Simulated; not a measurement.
**r2SCAN/def2-SVP (core potential) run of CH5FOSn (SMILES C[O][SnH2][F])**

What is the vertical ionisation energy of CH5FOSn at r2SCAN/def2-SVP (core potential)? 

The calculation is run with an electronic-structure code.

97 further runs of the same task are left out: 97 set aside as unsound or not needed. Runs told in other sessions of the task aren't counted.

### 1 The structure to begin with

The species is CH5FOSn (9 atoms), meant as a singlet with charge 0. As SMILES, `C[O][SnH2][F]`. The shape is that of a PBE0-D4/def2-TZVP optimisation. This is one conformer, not always the lowest.

Bond lengths: C1–O2 1.409 Å, O2–Sn3 1.945 Å, Sn3–F4 1.923 Å, C1–H5 1.093 Å, C1–H6 1.099 Å, C1–H7 1.096 Å, Sn3–H8 1.701 Å, Sn3–H9 1.692 Å. Some angles: C1–O2–Sn3 120.6°, O2–Sn3–F4 105.1°, O2–C1–H5 108.0°, O2–C1–H6 112.6°, O2–C1–H7 111.9°, O2–Sn3–H8 110.5°, O2–Sn3–H9 106.7°, F4–Sn3–H8 104.5°, F4–Sn3–H9 107.3°, H5–C1–H6 107.7°.

### 2 A single-point energy at r2SCAN/def2-SVP (core potential)

Input file job.yaml:

```yaml
crystal:
  periodic: [false, false, false]
  atoms:
    - {symbol: C, position_ang: [0.518500, 1.372900, 0.070100]}
    - {symbol: O, position_ang: [0.868000, 0.081800, -0.373800]}
    - {symbol: Sn, position_ang: [-0.399500, -1.388400, -0.243800]}
    - {symbol: F, position_ang: [-0.697400, -1.629400, 1.640500]}
    - {symbol: H, position_ang: [1.313300, 2.060500, -0.231100]}
    - {symbol: H, position_ang: [-0.420600, 1.731700, -0.373400]}
    - {symbol: H, position_ang: [0.422100, 1.418200, 1.160900]}
    - {symbol: H, position_ang: [-1.916000, -0.924300, -0.859900]}
    - {symbol: H, position_ang: [0.399900, -2.769100, -0.806400]}
basis:
  gaussian: {orbitals: def2-SVP}
hamiltonian: {xc: {name: r2SCAN}}
accuracy: high
output: {orbitals: {seedname: orbitals}}
```

The run is started by

```bash
dft run job.yaml --threads 1 --pin off --max-ram 3480MiB --events-out events.jsonl --progress --plain --runs-dir runs
```

The program printed:

```text
Warning: RAYON_NUM_THREADS=1 ignored (pool sized by the plan → 1); use --threads N
Functional definition: r2SCAN
  name "r2SCAN"
  parameter k0 = 0.174
  parameter k1 = 0.065
  parameter a1 = 4.9479
  exchange = r2scan_x(k0 = k0, k1 = k1, a1 = a1)
  correlation = r2scan_c
2253 factors; integrals over basis functions are off by at most 3.4e-9 eV
mean field evaluation 1: about -11701.2079 eV, gradient 6.1e1 eV
mean field evaluation 2: about -11655.6982 eV, gradient 1.6e2 eV
mean field evaluation 4: about -11708.1878 eV, gradient 1.5e1 eV
mean field evaluation 8: about -11708.5821 eV, gradient 2.1e-1 eV
mean field evaluation 16: about -11708.5822 eV, gradient 1.5e-5 eV
mean field -11708.58218048 eV, -430.2824587707 hartree, gradient 5.1e-8 eV, S^2 0.000000; 0 other end points of the search recorded, 0 dependent functions left out
reference -11708.58218144 eV, -430.2824588058 hartree; 25, 25 occupied and 68, 68 virtual orbitals, 2253 factors
Total energy: -11708.58218144 eV, -430.2824588058 hartree
```

Wall time 14 s (1 thread of Arm Neoverse V2, shared host); peak memory 0.32 GiB.

### 3 The doublet cation at the same level

Input file molecule.yaml:

```yaml
basis:
  gaussian:
    orbitals: def2-SVP
crystal:
  periodic: [false, false, false]
  atoms:
    - {symbol: C, position_ang: [0.518500, 1.372900, 0.070100]}
    - {symbol: O, position_ang: [0.868000, 0.081800, -0.373800]}
    - {symbol: Sn, position_ang: [-0.399500, -1.388400, -0.243800]}
    - {symbol: F, position_ang: [-0.697400, -1.629400, 1.640500]}
    - {symbol: H, position_ang: [1.313300, 2.060500, -0.231100]}
    - {symbol: H, position_ang: [-0.420600, 1.731700, -0.373400]}
    - {symbol: H, position_ang: [0.422100, 1.418200, 1.160900]}
    - {symbol: H, position_ang: [-1.916000, -0.924300, -0.859900]}
    - {symbol: H, position_ang: [0.399900, -2.769100, -0.806400]}
total_charge: 1
magnetization:
  spin_polarized: true
  initial_magnetization: 1
hamiltonian:
  xc: {name: r2SCAN}
accuracy: high
output: {orbitals: {seedname: orbitals}}
```

The run is started by

```bash
dft run molecule.yaml --threads 1 --pin off --max-ram 3480MiB --events-out events.jsonl --progress --plain --runs-dir runs
```

The program printed:

```text
Warning: RAYON_NUM_THREADS=1 ignored (pool sized by the plan → 1); use --threads N
[... 7 set-up lines as earlier in the session ...]
2254 factors; integrals over basis functions are off by at most 3.4e-9 eV
mean field evaluation 1: about -11675.8825 eV, gradient 7.1e1 eV
mean field evaluation 2: about -11435.2685 eV, gradient 2.1e2 eV
mean field evaluation 4: about -11686.8230 eV, gradient 4.7e1 eV
mean field evaluation 8: about -11698.5203 eV, gradient 2.4e0 eV
mean field evaluation 16: about -11698.5547 eV, gradient 1.7e-2 eV
mean field evaluation 32: about -11698.5547 eV, gradient 6.9e-7 eV
mean field evaluation 64: about -11698.3416 eV, gradient 1.5e0 eV
mean field -11698.55471735 eV, -429.9139562975 hartree, gradient 7.8e-8 eV, S^2 0.755993; 8 other end points of the search recorded, 0 dependent functions left out
reference -11698.55472048 eV, -429.9139564124 hartree; 25, 24 occupied and 68, 69 virtual orbitals, 2254 factors
Total energy: -11698.55472048 eV, -429.9139564124 hartree
```

It took 55 s on 1 thread of Arm Neoverse V2, shared host; peak memory 0.51 GiB.

### 4 Outcome

At r2SCAN/def2-SVP (core potential):

| quantity | value |
| --- | --- |
| singlet CH5FOSn: total energy | -430.28246 Eh |
| singlet CH5FOSn: HOMO energy | -6.60 eV |
| singlet CH5FOSn: LUMO energy | -0.92 eV |
| singlet CH5FOSn: HOMO–LUMO gap | 5.69 eV |
| doublet cation: total energy | -429.91396 Eh |
| doublet cation: HOMO energy (highest over α and β) | -13.61 eV |
| doublet cation: LUMO energy (lowest over α and β) | -13.22 eV |
| doublet cation: ⟨S²⟩ | 0.756 |
| vertical ionisation energy (to the doublet cation) | 10.027 eV |

Removing an electron at fixed nuclei costs 10.03 eV (231 kcal/mol). The negative HOMO energy of the first species, 6.60 eV, lies 3.42 eV below that difference.
